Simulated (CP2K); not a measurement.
**CH4GeS (SMILES [CH2]1[S][GeH2]1): GFN1-xTB**

What is the energy difference between two shapes of CH4GeS at GFN1-xTB? 

Program for the calculation: CP2K 2026.2.

2 further runs of the same task are left out: 1 that didn't finish, 1 set aside as unsound or not needed.

### 1 The molecule

The species is CH4GeS (7 atoms), meant as a singlet with charge 0. As SMILES, `[CH2]1[S][GeH2]1`. The shape comes from GFN2-xTB, which is rough for such elements, and wasn't checked as a minimum.

Bond lengths: C1–S2 1.881 Å, C1–Ge3 1.923 Å, S2–Ge3 2.162 Å, C1–H4 1.082 Å, C1–H5 1.082 Å, Ge3–H6 1.496 Å, Ge3–H7 1.496 Å. Some angles: C1–S2–Ge3 56.3°, S2–C1–Ge3 69.3°, C1–Ge3–S2 54.5°, S2–C1–H4 111.5°, S2–C1–H5 111.5°, Ge3–C1–H4 121.3°, Ge3–C1–H5 121.4°, C1–Ge3–H6 119.2°, C1–Ge3–H7 119.3°, S2–Ge3–H6 117.5°.

### 2 A single-point energy at GFN1-xTB

The input, qs.inp:

```
&GLOBAL
    PROJECT qs
    RUN_TYPE ENERGY
    PRINT_LEVEL MEDIUM
&END
&FORCE_EVAL
    METHOD Quickstep
    &DFT
        # Quickstep
        &QS
            METHOD XTB
            EPS_DEFAULT 1.0E-10
            &XTB
                GFN_TYPE 1
                CHECK_ATOMIC_CHARGES F
            &END
        &END
        # no periodic images
        &POISSON
            PERIODIC NONE
            POISSON_SOLVER ANALYTIC
        &END
        # SCF settings
        &SCF
            SCF_GUESS ATOMIC
            EPS_SCF 1.0E-06
            MAX_SCF 80
            ADDED_MOS 2
            &DIAGONALIZATION
                ALGORITHM STANDARD
            &END
            &MIXING
                METHOD BROYDEN_MIXING
                ALPHA 0.3
                NBUFFER 8
            &END
        &END
        # extra output
        &PRINT
            &MOMENTS
                PERIODIC F
                REFERENCE COM
                MAX_MOMENT 1
            &END
            &MO ON
                ENERGIES T
                OCCUPATION_NUMBERS T
                NDIGITS 6
                &EACH
                    QS_SCF 0
                &END
                ADD_LAST NUMERIC
            &END
            &HIRSHFELD OFF
            &END
        &END
    &END
    &SUBSYS
        # vacuum box
        &CELL
            ABC 19.9 18.9 19
            PERIODIC NONE
        &END
        &COORD
            UNIT bohr
            C     -1.4329037    -0.3292092    -1.1012757
            S     -0.7978235    -2.7342447     1.4370800
            Ge     1.4564875     0.6272190     0.8831635
            H     -1.2205741    -1.1356876    -2.9686842
            H     -3.2504423     0.5724547    -0.8406447
            H      1.1965746     2.7000407     2.7890846
            H      4.0486815     0.2994271    -0.1987236
        &END
        &TOPOLOGY
            &CENTER_COORDINATES
            &END
        &END
    &END
&END
```

Command:

```
$ OMP_NUM_THREADS=1 cp2k.psmp -i qs.inp -o qs.out
```

The program printed:

```text
CP2K| version string:                                       CP2K version 2026.2
[...]
 GLOBAL| Method name                                                        CP2K
[...]
 GLOBAL| Run type                                                         ENERGY
[...]
                             - Atoms:                                          7
[...]
                             - Spherical basis functions:                     30
[...]
 Number of electrons:                                                         18
[...]
     1 NoMix/Diag. 0.30E+00    0.0     1.59991994        -9.3978937178 -9.40E+00
[...]
    58 Broy./Diag. 0.30E+00    0.0     0.00000044        -9.6210582607  1.06E-06
  *** SCF run converged in    58 steps ***
[...]
 TB_DIPOLE| Moment [Debye]          0.17935863       0.81708528      -0.48745547
 TB_DIPOLE| Derivative [a.u.]       0.00000000       0.00000000       0.00000000
[...]
 ENERGY| Total FORCE_EVAL ( QS ) energy [hartree]             -9.621058260704736
[...]
```

Wall time 0.42 s (1 thread of Arm Neoverse V1, shared host).

### 3 The distorted shape

The input, job.inp:

```
&GLOBAL
  PROJECT job
  RUN_TYPE ENERGY
  PRINT_LEVEL MEDIUM
&END

&FORCE_EVAL
  METHOD QUICKSTEP
  &DFT
    ! Quickstep
    &QS
      METHOD XTB
      EPS_DEFAULT 1.0E-10
      &XTB
        GFN_TYPE 1
        CHECK_ATOMIC_CHARGES F
      &END
    &END
    &POISSON
      PERIODIC NONE
      POISSON_SOLVER ANALYTIC
    &END
    ! SCF settings
    &SCF
      SCF_GUESS ATOMIC
      EPS_SCF 1.0E-06
      MAX_SCF 80
      ADDED_MOS 2
      &DIAGONALIZATION
        ALGORITHM STANDARD
      &END
      &MIXING
        METHOD BROYDEN_MIXING
        ALPHA 0.3
        NBUFFER 8
      &END
    &END
    &PRINT
      &MOMENTS
        PERIODIC F
        REFERENCE COM
        MAX_MOMENT 1
      &END
      &MO ON
        ENERGIES T
        OCCUPATION_NUMBERS T
        NDIGITS 6
        &EACH
          QS_SCF 0
        &END
        ADD_LAST NUMERIC
      &END
      &HIRSHFELD OFF
      &END
    &END
  &END
  ! structure
  &SUBSYS
    &CELL
      ABC 19.9 18.9 19.1
      PERIODIC NONE
    &END
    &COORD
      UNIT bohr
      C     -1.6376215    -0.2694315    -1.0320456
      S     -0.8073345    -2.6915577     1.2459304
      Ge     1.4251011     0.6534427     0.9151509
      H     -1.1608474    -1.2241532    -2.9451325
      H     -3.3962668     0.4748239    -0.7795574
      H      1.2955131     2.7289818     2.8805908
      H      4.0028576     0.2490640    -0.3848692
    &END
    &TOPOLOGY
      &CENTER_COORDINATES
      &END
    &END
  &END
&END
```

Command:

```
$ OMP_NUM_THREADS=1 cp2k.psmp job.inp > job.out
```

The program printed:

```text
CP2K| version string:                                       CP2K version 2026.2
[...]
 GLOBAL| Method name                                                        CP2K
[...]
 GLOBAL| Run type                                                         ENERGY
[...]
                             - Atoms:                                          7
[...]
                             - Spherical basis functions:                     30
[...]
 Number of electrons:                                                         18
[...]
     1 NoMix/Diag. 0.30E+00    0.0     1.62384233        -9.3819281164 -9.38E+00
[...]
    79 Broy./Diag. 0.30E+00    0.0     0.00000029        -9.6058656809  8.93E-07
  *** SCF run converged in    79 steps ***
[...]
 TB_DIPOLE| Moment [Debye]          0.16324665       0.83277797      -0.30448676
 TB_DIPOLE| Derivative [a.u.]       0.00000000       0.00000000       0.00000000
[...]
 ENERGY| Total FORCE_EVAL ( QS ) energy [hartree]             -9.605865680905218
[...]
```

Wall time 0.45 s (1 thread of Arm Neoverse V1, shared host).

### 4 What came out

At GFN1-xTB:

| quantity | value |
| --- | --- |
| first shape: total energy | -9.62106 Eh |
| first shape: dipole moment (from atomic charges alone) | 0.97 D |
| first shape: HOMO energy | -11.39 eV |
| first shape: LUMO energy | -6.40 eV |
| first shape: HOMO–LUMO gap | 4.99 eV |
| first shape: dispersion energy | -5.44 kJ/mol |
| distorted shape: total energy | -9.60587 Eh |
| distorted shape: dipole moment (from atomic charges alone) | 0.90 D |
| distorted shape: HOMO energy | -11.18 eV |
| distorted shape: LUMO energy | -6.32 eV |
| distorted shape: HOMO–LUMO gap | 4.86 eV |
| distorted shape: dispersion energy | -5.44 kJ/mol |
| energy change with the atoms displaced | 0.413 eV |

What this shows: With the atoms displaced the energy rises by 0.41 eV (9.5 kcal/mol). The first shape isn't relaxed at this level, so the change isn't measured from a minimum. The dipole (first shape) comes from point charges on the atoms alone, without atomic dipoles, so it is partial. The dipole (distorted shape) comes from point charges on the atoms alone, without atomic dipoles, so it is partial.
